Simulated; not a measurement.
# As2I: a trial structure relaxed, part 2 of 2

Where does As2I go from the start given, MoSi2 (C11b) type (I4/mmm, No. 139)?

DFT PBE, scalar-relativistic, plane waves, PAW.

## 4. Full relaxation

input.yaml reads:

```yaml
crystal:
  lattice:
    - [-1.8711339293, 1.8711339293, 6.2564140258]
    - [1.8711339293, -1.8711339293, 6.2564140258]
    - [1.8711339293, 1.8711339293, -6.2564140258]
  atoms:
    - { symbol: As, position: [0.7754059919, 0.7754059919, 0.0] }
    - { symbol: As, position: [0.2245940081, 0.2245940081, 0.0] }
    - { symbol: I, position: [0.0, 0.0, 0.0] }
basis:
  ecutwfc: 420
kpoints:
  mp_grid: { grid: [18, 18, 18] }
hamiltonian:
  xc: pbe
scf:
  occupations: { method: gaussian, width: 0.1 }
output:
  forces: true
  stress: true
  eigenvalues: true
relax:
  adjacent_minimum: "off"
  f_tol: 0.01
  max_steps: 80
  cell: { stress_tol: 0.05 }
```

The run is started by

```bash
> dft run input.yaml --threads 1 --pin off --max-ram 2560MiB --backend cpu --events-out ev --progress --plain --runs-dir out
```

Standard output:

```text
Warning: RAYON_NUM_THREADS=1 ignored (pool sized by the plan → 1); use --threads N
basis.fft_grid_basis auto: the FFT boxes are laid along the combinations [[1, 0, 1], [0, 1, 1], [0, 0, 1]] of the cell's own vectors, 3.742, 3.742 and 6.793 Å long. The dense box has 27×27×48 points. Along the cell's own vectors, as sized, it would have 48×48×48, 3.16 times as many. Of the 16 symmetry operations that the crystal satisfies within crystal.symmetry.tolerance (time reversal apart; of a slab, those that keep its plane) the dense box along the cell's own vectors carries 16, and the one as laid loses 12 of those. basis.fft_grid_basis: typed keeps the cell's own vectors: state it where this run's energies or levels are differenced outside the engine with another run's, or held beside a run that keeps those vectors.
Engine: dft, x86_64-unknown-linux-gnu
Pseudopotentials: kind: paw
Pseudopotential: As, paw, valence charge 15, recommended cutoff 420 eV (normal), As.paw
Pseudopotential: I, paw, valence charge 17, recommended cutoff 420 eV (normal), I.paw
Functional definition: PBE
  parameter kappa = 0.804
  parameter beta = 0.06672455060314922
  exchange = pbe_x(kappa = kappa, mu = beta*pi^2/3)
  correlation = pbe_c(beta = beta)
Crystal: 3 atoms, lattice volume = 87.618 Å³
Basis set: ecut = 420 eV, 1713 PW (Γ), FFT grids on a1+a3, a2+a3, a3, exchange–correlation on 54×54×96 points (8 copies of the dense FFT grid, shifted against one another)
Bands: 29, of which v1, the nominal top of the filled ones, is band 24 counted from 1 (23 counted from 0)
Symmetry: 16 space group operations
Space group: I4/mmm (ITA 139), of the structure as read, at distance tolerance 4.4e-5 Å
k-points: 480 of 5832
Non-local potential: As, projectors of the file, l = 0: 2, l = 1: 2, l = 2: 3, l = 3: 1
Non-local potential: I, projectors of the file, l = 0: 2, l = 1: 2, l = 2: 2, l = 3: 2
PAW form: soft (Blöchl's): semilocal exchange-correlation on the pseudo side does not see the compensation charge
PAW one-centre angular grid: As, 590 points (default); XC on 64 Gauss nodes
PAW one-centre angular grid: I, 590 points (default); XC on 64 Gauss nodes
Initial density: superposition of atomic densities (neutral atoms: chi_scale 0, normalization atom), corrected by the library's trained network
Initial wavefunctions: pseudopotential atomic-orbital guess
Functional: x = pbe(κ = 0.804, μ = 0.2195149727645171), c = pbe(β = 0.06672455060314922)
SCF iter   1: F=—  HF=-17224.624435 eV  |F-HF|=—  |Δ(HF+E_count)|=         —  Δρ=3.24e-3  dr2=1.75e-2  ethr=1.77e-3  ⟨swp⟩=6.8  Hψ=63057  notcnv=0
preconditioner: auto → LDOS  [metal: Δε(μ)=0.007 eV  Ē_g=9.662 eV  σ=0.100 eV  W_gap=0.04  n_scr=24 (ndim 8)  ℏωp=16.4 eV  f_vac=0.085  D(μ)=1.29/eV (n_scr^D=2)  β→1.0]
SCF iter   2: F=—  HF=-17224.620055 eV  |F-HF|=—  |Δ(HF+E_count)|=   4.38e-3  Δρ=1.05e-3  dr2=2.12e-3  ethr=3.72e-5  ⟨swp⟩=2.1  Hψ=22897  notcnv=0  defer=15
SCF iter   3: F=—  HF=-17224.619566 eV  |F-HF|=—  |Δ(HF+E_count)|=   4.89e-4  Δρ=1.26e-4  dr2=1.91e-5  ethr=4.51e-6  ⟨swp⟩=2.0  Hψ=21032  notcnv=0  defer=15
SCF iter   4: F=—  HF=-17224.619574 eV  |F-HF|=—  |Δ(HF+E_count)|=   7.72e-6  Δρ=3.23e-5  dr2=6.65e-7  ethr=4.06e-8  ⟨swp⟩=2.0  Hψ=23254  notcnv=0  defer=15
SCF iter   5: F=—  HF=-17224.619575 eV  |F-HF|=—  |Δ(HF+E_count)|=   1.10e-6  Δρ=1.12e-5  dr2=1.12e-7  ethr=1.41e-9  ⟨swp⟩=2.0  Hψ=24670  notcnv=0  defer=15
SCF iter   6: F=-17224.619575 eV  HF=-17224.619575 eV  |F-HF|=6.94e-9  |Δ(HF+E_count)|=   2.59e-8  Δρ=2.69e-6  dr2=1.02e-8  ethr=2.13e-10  ⟨swp⟩=9.3  Hψ=65452  notcnv=0
SCF 1 converged in 6 iterations: F = -17224.619575 eV  dr2 = 1.02e-8
relax step   1: F+E_penalty+E_count = -17224.61957468 eV  Δ(F+E_penalty+E_count) = +0.000e0 eV  max|allowed force component| = 6.706e-2 eV/Å  Δτ_max = 0.0000 Å  P = +0.095 GPa  Ω = 87.618 Å³  (6 SCF iters, dr2 threshold 1.00e-7 eV, accepted)
Crystal: 3 atoms, lattice volume = 87.835 Å³
Basis set: ecut = 420 eV, 1721 PW (Γ), FFT grids on a1+a3, a2+a3, a3, exchange–correlation on 54×54×96 points (8 copies of the dense FFT grid, shifted against one another)
Initial density: handed on by an earlier stage of this run
Initial wavefunctions: those handed on with the density
iter 1 solved again at ethr=1.72e-6 eV; its pass at ethr=3.10e-3 eV (dr2=8.10e-4 eV) is discarded
SCF iter   1: F=—  HF=-17224.621681 eV  |F-HF|=—  |Δ(HF+E_count)|=         —  Δρ=9.10e-4  dr2=7.75e-4  ethr=1.72e-6  ⟨swp⟩=2.0  Hψ=77925  notcnv=0
preconditioner: auto → LDOS  [metal: Δε(μ)=0.006 eV  Ē_g=9.654 eV  σ=0.100 eV  W_gap=0.04  n_scr=24 (ndim 8)  ℏωp=16.3 eV  f_vac=0.082  D(μ)=1.40/eV (n_scr^D=2)  β→1.0]
SCF iter   2: F=—  HF=-17224.621574 eV  |F-HF|=—  |Δ(HF+E_count)|=   1.07e-4  Δρ=4.07e-4  dr2=1.77e-4  ethr=1.65e-6  ⟨swp⟩=2.0  Hψ=22531  notcnv=0
SCF iter   3: F=—  HF=-17224.621503 eV  |F-HF|=—  |Δ(HF+E_count)|=   7.13e-5  Δρ=5.59e-5  dr2=2.83e-6  ethr=3.78e-7  ⟨swp⟩=2.0  Hψ=21208  notcnv=0
SCF iter   4: F=-17224.621503 eV  HF=-17224.621503 eV  |F-HF|=2.76e-8  |Δ(HF+E_count)|=   6.48e-8  Δρ=9.15e-6  dr2=5.94e-8  ethr=5.98e-10  ⟨swp⟩=7.6  Hψ=73603  notcnv=0
SCF 2 converged in 4 iterations: F = -17224.621503 eV  dr2 = 5.94e-8
relax step   2: F+E_penalty+E_count = -17224.62150279 eV  Δ(F+E_penalty+E_count) = -1.928e-3 eV  max|allowed force component| = 2.130e-2 eV/Å  Δτ_max = 0.0247 Å  P = -0.102 GPa  Ω = 87.835 Å³  energy of the carried Pulay correction = -2.594e-5 eV  (4 SCF iters, dr2 threshold 2.81e-7 eV, accepted)
Crystal: 3 atoms, lattice volume = 87.682 Å³
Basis set: ecut = 420 eV, 1705 PW (Γ), FFT grids on a1+a3, a2+a3, a3, exchange–correlation on 54×54×96 points (8 copies of the dense FFT grid, shifted against one another)
iter 1 solved again at ethr=1.56e-7 eV; its pass at ethr=3.10e-3 eV (dr2=7.35e-5 eV) is discarded
SCF iter   1: F=—  HF=-17224.621639 eV  |F-HF|=—  |Δ(HF+E_count)|=         —  Δρ=1.31e-4  dr2=7.72e-5  ethr=1.56e-7  ⟨swp⟩=2.0  Hψ=68355  notcnv=0
preconditioner: auto → LDOS  [metal: Δε(μ)=0.007 eV  Ē_g=9.661 eV  σ=0.100 eV  W_gap=0.04  n_scr=24 (ndim 8)  ℏωp=16.4 eV  f_vac=0.081  D(μ)=1.42/eV (n_scr^D=2)  β→1.0]
SCF iter   2: F=—  HF=-17224.621621 eV  |F-HF|=—  |Δ(HF+E_count)|=   1.80e-5  Δρ=3.00e-5  dr2=1.49e-6  ethr=1.56e-7  ⟨swp⟩=2.0  Hψ=15725  notcnv=0
SCF iter   3: F=—  HF=-17224.621620 eV  |F-HF|=—  |Δ(HF+E_count)|=   2.45e-7  Δρ=1.05e-5  dr2=1.39e-7  ethr=2.56e-10  ⟨swp⟩=7.1  Hψ=72976  notcnv=0
SCF iter   4: F=-17224.621620 eV  HF=-17224.621620 eV  |F-HF|=1.38e-9  |Δ(HF+E_count)|=   1.49e-7  Δρ=2.27e-6  dr2=3.83e-9  ethr=2.56e-10  ⟨swp⟩=5.8  Hψ=58692  notcnv=0
SCF 3 converged in 4 iterations: F = -17224.621620 eV  dr2 = 3.83e-9
relax step   3: F+E_penalty+E_count = -17224.62162020 eV  Δ(F+E_penalty+E_count) = -1.174e-4 eV  max|allowed force component| = 6.313e-3 eV/Å  Δτ_max = 0.0016 Å  P = -0.011 GPa  Ω = 87.682 Å³  energy of the carried Pulay correction = -7.678e-6 eV  (4 SCF iters, dr2 threshold 1.20e-7 eV, accepted)
Crystal: 3 atoms, lattice volume = 87.669 Å³
Basis set: ecut = 420 eV, 1697 PW (Γ), FFT grids on a1+a3, a2+a3, a3, exchange–correlation on 54×54×96 points (8 copies of the dense FFT grid, shifted against one another)
iter 1 solved again at ethr=3.54e-9 eV; its pass at ethr=3.10e-3 eV (dr2=1.66e-6 eV) is discarded
SCF iter   1: F=—  HF=-17224.621636 eV  |F-HF|=—  |Δ(HF+E_count)|=         —  Δρ=1.95e-5  dr2=9.95e-7  ethr=3.54e-9  ⟨swp⟩=3.0  Hψ=75998  notcnv=0
preconditioner: auto → LDOS  [metal: Δε(μ)=0.003 eV  Ē_g=9.662 eV  σ=0.100 eV  W_gap=0.02  n_scr=24 (ndim 8)  ℏωp=16.4 eV  f_vac=0.081  D(μ)=1.41/eV (n_scr^D=2)  β→1.0]
SCF iter   2: F=—  HF=-17224.621633 eV  |F-HF|=—  |Δ(HF+E_count)|=   3.22e-6  Δρ=5.17e-6  dr2=2.65e-8  ethr=2.12e-9  ⟨swp⟩=2.0  Hψ=16238  notcnv=0
SCF iter   3: F=-17224.621633 eV  HF=-17224.621633 eV  |F-HF|=3.69e-9  |Δ(HF+E_count)|=   2.08e-9  Δρ=2.00e-6  dr2=4.73e-9  ethr=2.29e-11  ⟨swp⟩=6.1  Hψ=65557  notcnv=0
SCF 4 converged in 3 iterations: F = -17224.621633 eV  dr2 = 4.73e-9
relax step   4: F+E_penalty+E_count = -17224.62163308 eV  Δ(F+E_penalty+E_count) = -1.288e-5 eV  max|allowed force component| = 2.280e-4 eV/Å  Δτ_max = 0.0000 Å  P = +0.001 GPa  Ω = 87.669 Å³  energy of the carried Pulay correction = -6.101e-6 eV  (3 SCF iters, dr2 threshold 1.08e-8 eV, accepted)
Initial wavefunctions: pseudopotential atomic-orbital guess (no wavefunctions were taken with the density)
iter 1 solved again at ethr=4.80e-8 eV; its pass at ethr=3.10e-3 eV (dr2=2.26e-5 eV) is discarded
SCF iter   1: F=—  HF=-17224.620671 eV  |F-HF|=—  |Δ(HF+E_count)|=         —  Δρ=1.93e-4  dr2=7.30e-7  ethr=4.80e-8  ⟨swp⟩=3.4  Hψ=102452  notcnv=0
preconditioner: auto → LDOS  [metal: Δε(μ)=0.002 eV  Ē_g=9.663 eV  σ=0.100 eV  W_gap=0.01  n_scr=24 (ndim 8)  ℏωp=16.4 eV  f_vac=0.081  D(μ)=1.41/eV (n_scr^D=2)  β→1.0]
SCF iter   2: F=—  HF=-17224.621630 eV  |F-HF|=—  |Δ(HF+E_count)|=   9.59e-4  Δρ=4.78e-6  dr2=4.70e-8  ethr=1.55e-9  ⟨swp⟩=2.3  Hψ=18175  notcnv=0
SCF iter   3: F=—  HF=-17224.621630 eV  |F-HF|=—  |Δ(HF+E_count)|=   1.62e-8  Δρ=1.66e-6  dr2=2.04e-9  ethr=9.99e-11  ⟨swp⟩=2.0  Hψ=25106  notcnv=0
SCF iter   4: F=—  HF=-17224.621630 eV  |F-HF|=—  |Δ(HF+E_count)|=   6.58e-9  Δρ=7.11e-7  dr2=5.28e-10  ethr=4.33e-12  ⟨swp⟩=2.0  Hψ=25230  notcnv=0
SCF iter   5: F=—  HF=-17224.621630 eV  |F-HF|=—  |Δ(HF+E_count)|=  4.40e-10  Δρ=1.38e-7  dr2=2.03e-11  ethr=1.00e-12  ⟨swp⟩=6.2  Hψ=88525  notcnv=0
SCF iter   6: F=-17224.621630 eV  HF=-17224.621630 eV  |F-HF|=0.00e0  |Δ(HF+E_count)|=  1.09e-11  Δρ=4.31e-8  dr2=1.98e-12  ethr=1.00e-12  ⟨swp⟩=6.0  Hψ=61048  notcnv=0
SCF 5 converged in 6 iterations: F = -17224.621630 eV  dr2 = 1.98e-12
relax step   5: F+E_penalty+E_count = -17224.62162957 eV  Δ(F+E_penalty+E_count) = +3.507e-6 eV  max|allowed force component| = 2.260e-4 eV/Å  Δτ_max = 0.0000 Å  P = +0.001 GPa  Ω = 87.669 Å³  stress off target by 2.63e-3 GPa  SCF on the basis re-selected at this cell (its energy is not comparable with the rows above)  (6 SCF iters)
basis re-selected at this cell: Δ(F+E_penalty+E_count) = +3.507e-6 eV, ΔP = +0.000 GPa vs the last step (what re-selecting the basis moved, of the pressure what is left beyond the Pulay correction that the steps carried, after the strain that the cell walked since its last selection, with what the two solves' SCF thresholds leave and, on support functions, any second-order correction that the steps lacked; it is no measure of the basis error at this ecutwfc). This SCF's stress stands 2.63e-3 GPa from its target on what of the cell is left free (relax.cell.stress_tol is 5.00e-2 GPa) and its largest allowed force component is 2.26e-4 eV/Å (relax.f_tol is 1.00e-2 eV/Å): within both
SCF converged after 6 iterations
Free energy (F): -17224.621630 eV
Harris-Foulkes:  -17224.621630 eV  (|F-HF|=0.00e0)
Internal energy: -17224.614558 eV  (E = F + TS)
E sigma→0 (E₀):  -17224.618094 eV
Entropy (-TS):   -0.007071 eV (-2.357 meV/atom)
Fermi energy:    7.521620 eV
--- Per-component energies (eV) ---
  E_band       = -907.383043
  E_kinetic    = 391.854326
  E_local      = -5886.066446  (includes V_loc(G=0)·N_el)
  E_nonlocal   = -1433.609159
  E_hartree    = 3126.669252
  E_xc         = -285.450206
  E_vxc        = -285.504834  (∫ρ·V_xc dr)
  E_paw        = -8483.558139  (= ΣΔE_a)
  E_vpaw       = 52.604588  (= ΣTr[D̂ρ^β])
  E_aug_tail   = -0.000011  (compensation charges beyond the density's cutoff)
  E_ewald      = -4654.454174
  E_smearing   = -0.007071  (= −TS)
  E_closure    = 0.000000  (closes the sum)
  Σ components = -17224.621630   (vs F -17224.621630, Δ=0.00e0)
--- Forces (eV/Å), atoms counted from 1 ---
  atom   1  As    -0.00000000    -0.00000000     0.00022602
  atom   2  As     0.00000000     0.00000000    -0.00022602
  atom   3  I     -0.00000000    -0.00000000    -0.00000000
  max |Σ_I F_I| component: 2.60e-18 eV/Å
--- Stress (GPa, compression-positive) ---
        0.002627       0.000000      -0.000000
        0.000000       0.002627       0.000000
       -0.000000      -0.000000      -0.001089
  P = ⅓ Tr σ = 0.0014 GPa (0.014 kbar)
--- Band table (eV; the first three rows and the last of 480) ---
  k-point 0: bands = ["-37.5700", "-37.4844", "-37.4844", "-37.2294", "-37.2259", "-28.4037", "-28.3703", "-28.3315", "-28.3238", "-28.3238", "-28.3182", "-28.3146", "-28.3146", "-28.3018", "-28.2842", "-6.4051", "-4.5307", "-0.4672", "3.7081", "4.9344", "4.9344", "6.8285", "6.8285", "8.8671", "8.8912", "11.8812", "12.6560", "12.6560", "12.8826"]
  k-point 1: bands = ["-37.5699", "-37.4844", "-37.4844", "-37.2293", "-37.2260", "-28.4023", "-28.3695", "-28.3327", "-28.3241", "-28.3214", "-28.3187", "-28.3170", "-28.3145", "-28.3011", "-28.2851", "-6.3606", "-4.4943", "-0.5441", "3.4109", "4.7946", "5.4651", "6.6608", "6.7197", "8.8435", "8.9197", "12.1429", "12.2081", "12.6568", "13.0879"]
  k-point 2: bands = ["-37.5698", "-37.4845", "-37.4845", "-37.2288", "-37.2261", "-28.3984", "-28.3669", "-28.3343", "-28.3250", "-28.3229", "-28.3198", "-28.3165", "-28.3144", "-28.3000", "-28.2878", "-6.2306", "-4.3848", "-0.7686", "3.0676", "4.4333", "6.2554", "6.4311", "6.4874", "8.7065", "9.0118", "11.0979", "12.6512", "12.8676", "13.6450"]
  k-point 479: bands = ["-37.5700", "-37.4844", "-37.4844", "-37.2294", "-37.2259", "-28.4037", "-28.3703", "-28.3316", "-28.3238", "-28.3238", "-28.3182", "-28.3146", "-28.3146", "-28.3017", "-28.2843", "-5.8243", "-5.5376", "0.8241", "3.7415", "4.7737", "4.7737", "5.4034", "7.2392", "7.2392", "11.3413", "11.6826", "12.0716", "12.0716", "13.1808"]
--- Relaxed structure (4 steps of the walk, 4 accepted, 1 SCFs on fresh bases) ---
  F+E_penalty+E_count = -17224.62162957 eV   max|allowed force component| = 2.260e-4 eV/Å   (the final SCF, on the basis selected at the relaxed cell)
  cell:  # Å, volume = 87.6692 Å³
    - [-1.8788985257096833, 1.8788985257096833, 6.208410699119953]
    - [1.8788985257096833, -1.8788985257096833, 6.208410699119953]
    - [1.8788985257096833, 1.8788985257096833, -6.208410699119953]
  atoms:
    - { symbol: As, position: [0.773563192021608, 0.773563192021608, 3.5515550269616176e-34] }
    - { symbol: As, position: [0.22643680797839202, 0.22643680797839202, 2.880425070699126e-34] }
    - { symbol: I, position: [5.595968394802769e-21, 5.5959683948022646e-21, -5.732601044520768e-34] }
```

Wall time 3.9 min (1 thread of Intel Xeon Platinum 8488C (Sapphire Rapids), shared host); peak memory 1.1 GiB.

Relaxation path:

| step | energy from step 1 (eV/cell) | largest force component (eV/Å) | pressure (GPa) | volume (Å³) |
| --- | --- | --- | --- | --- |
| 1 | 0.0000 | 0.0671 | 0.10 | 87.62 |
| 2 | -0.0019 | 0.0213 | -0.10 | 87.83 |
| 3 | -0.0020 | 0.0063 | -0.01 | 87.68 |
| 4 | -0.0021 | 0.0002 | 0.00 | 87.67 |
| 5 | -0.0021 | 0.0002 | 0.00 | 87.67 |

Step 1 is the start. Step 5 repeats the geometry before it on a plane-wave basis chosen anew for that cell, so its energy need not be comparable with the rows above.

Lengths and angles in the start's conventional setting:

|  | before | after | change |
| --- | --- | --- | --- |
| a (Å) | 3.742 | 3.758 | +0.4 % |
| b (Å) | 3.742 | 3.758 | +0.4 % |
| c (Å) | 12.513 | 12.417 | -0.8 % |
| volume (Å³/atom) | 29.21 | 29.22 | +0.1 % |
| shortest distance (Å) | 2.721 | 2.721 | 0.0 % |
| space group (0.01 Å) | I4/mmm | I4/mmm | same |

Forces and stress were held to the start's 16 operations: a distortion of lower symmetry was not tested.

## 5. Variant: mp_grid.shift [0.5, 0.5, 0.5]

input.yaml reads:

```yaml
crystal:
  lattice:
    - [-1.8788985257, 1.8788985257, 6.2084106991]
    - [1.8788985257, -1.8788985257, 6.2084106991]
    - [1.8788985257, 1.8788985257, -6.2084106991]
  atoms:
    - { symbol: As, position: [0.773563192, 0.773563192, 0.0] }
    - { symbol: As, position: [0.226436808, 0.226436808, 0.0] }
    - { symbol: I, position: [0.0, 0.0, 0.0] }
basis:
  ecutwfc: 420
kpoints:
  mp_grid: { grid: [18, 18, 18], shift: [0.5, 0.5, 0.5] }
hamiltonian:
  xc: pbe
scf:
  occupations: { method: gaussian, width: 0.1 }
output:
  forces: true
  eigenvalues: true
  stress: true
```

The run is started by

```bash
> dft run input.yaml --threads 1 --pin off --max-ram 2560MiB --backend cpu --events-out ev --progress --plain --runs-dir out
```

Standard output, cut to the lines that bear on the results:

```text
Warning: RAYON_NUM_THREADS=1 ignored (pool sized by the plan → 1); use --threads N
[...]
[... 4 set-up lines as earlier in the session ...]
[...]
Crystal: 3 atoms, lattice volume = 87.669 Å³
Basis set: ecut = 420 eV, 1697 PW (Γ), FFT grids on a1+a3, a2+a3, a3, exchange–correlation on 54×54×96 points (8 copies of the dense FFT grid, shifted against one another)
Bands: 29, of which v1, the nominal top of the filled ones, is band 24 counted from 1 (23 counted from 0)
[... 2 set-up lines as earlier in the session ...]
k-points: 475 of 5832
[...]
SCF iter   1: F=—  HF=-17224.627322 eV  |F-HF|=—  |Δ(HF+E_count)|=         —  Δρ=3.30e-3  dr2=1.93e-2  ethr=1.77e-3  ⟨swp⟩=6.8  Hψ=62422  notcnv=0
[...]
SCF iter   6: F=-17224.621848 eV  HF=-17224.621848 eV  |F-HF|=8.12e-9  |Δ(HF+E_count)|=   3.10e-8  Δρ=2.51e-6  dr2=9.99e-9  ethr=2.13e-10  ⟨swp⟩=9.3  Hψ=65348  notcnv=0
[...]
SCF converged after 6 iterations
Free energy (F): -17224.621848 eV
[...]
E sigma→0 (E₀):  -17224.618526 eV
Entropy (-TS):   -0.006643 eV (-2.214 meV/atom)
Fermi energy:    7.522940 eV
[...]
--- Forces (eV/Å), atoms counted from 1 ---
  atom   1  As    -0.00000000    -0.00000000    -0.00282874
  atom   2  As     0.00000000     0.00000000     0.00282874
  atom   3  I      0.00000000    -0.00000000    -0.00000000
[...]
--- Stress (GPa, compression-positive) ---
       -0.001111       0.000000      -0.000000
        0.000000      -0.001111       0.000000
       -0.000000       0.000000      -0.007089
  P = ⅓ Tr σ = -0.0031 GPa (-0.031 kbar)
--- Band table (eV; the first three rows and the last of 475) ---
[...]
```

It took 41 s on 1 thread of Intel Xeon Platinum 8488C (Sapphire Rapids), shared host; peak memory 1 GiB.

| run | ending | energy change | pressure (GPa) | gap (eV) | force (eV/Å) | cycles | time |
| --- | --- | --- | --- | --- | --- | --- | --- |
| step 4 | converged | 0 | 0.0 | 0.00 | 0.00 | - | 3.9 min |
| variant | converged | -0.1 meV/atom | 0.0 | 0.00 | 0.00 | 6 | 41 s |

Changing the k-point mesh hardly moves the energy: -0.1 meV/atom.

## 6. Results

This closing draws on all 2 parts. Changes of volume or cell count from the first structure of part 1.

Formation energies count from the elements, computed with the same settings in runs not shown here.

| quantity | value |
| --- | --- |
| cell (conventional) | a = 3.758 Å, b = 3.758 Å, c = 12.417 Å, α = 90.00°, β = 90.00°, γ = 90.00° |
| space group | I4/mmm (No. 139) |
| volume | 29.22 Å³/atom |
| gap on the mesh | none (metal) |
| formation energy from the elements | +0.187 eV/atom |

**Reading.** The space group stayed I4/mmm, and from the first guess the volume went from 27.04 to 29.22 Å³/atom. The formation energy of +0.19 eV/atom is positive, so the elements lie lower than this structure; another structure of the compound can lie lower. Spin-orbit coupling is left out for I. The final runs have no spin polarisation, so no magnetic state was tried and one may lie lower.
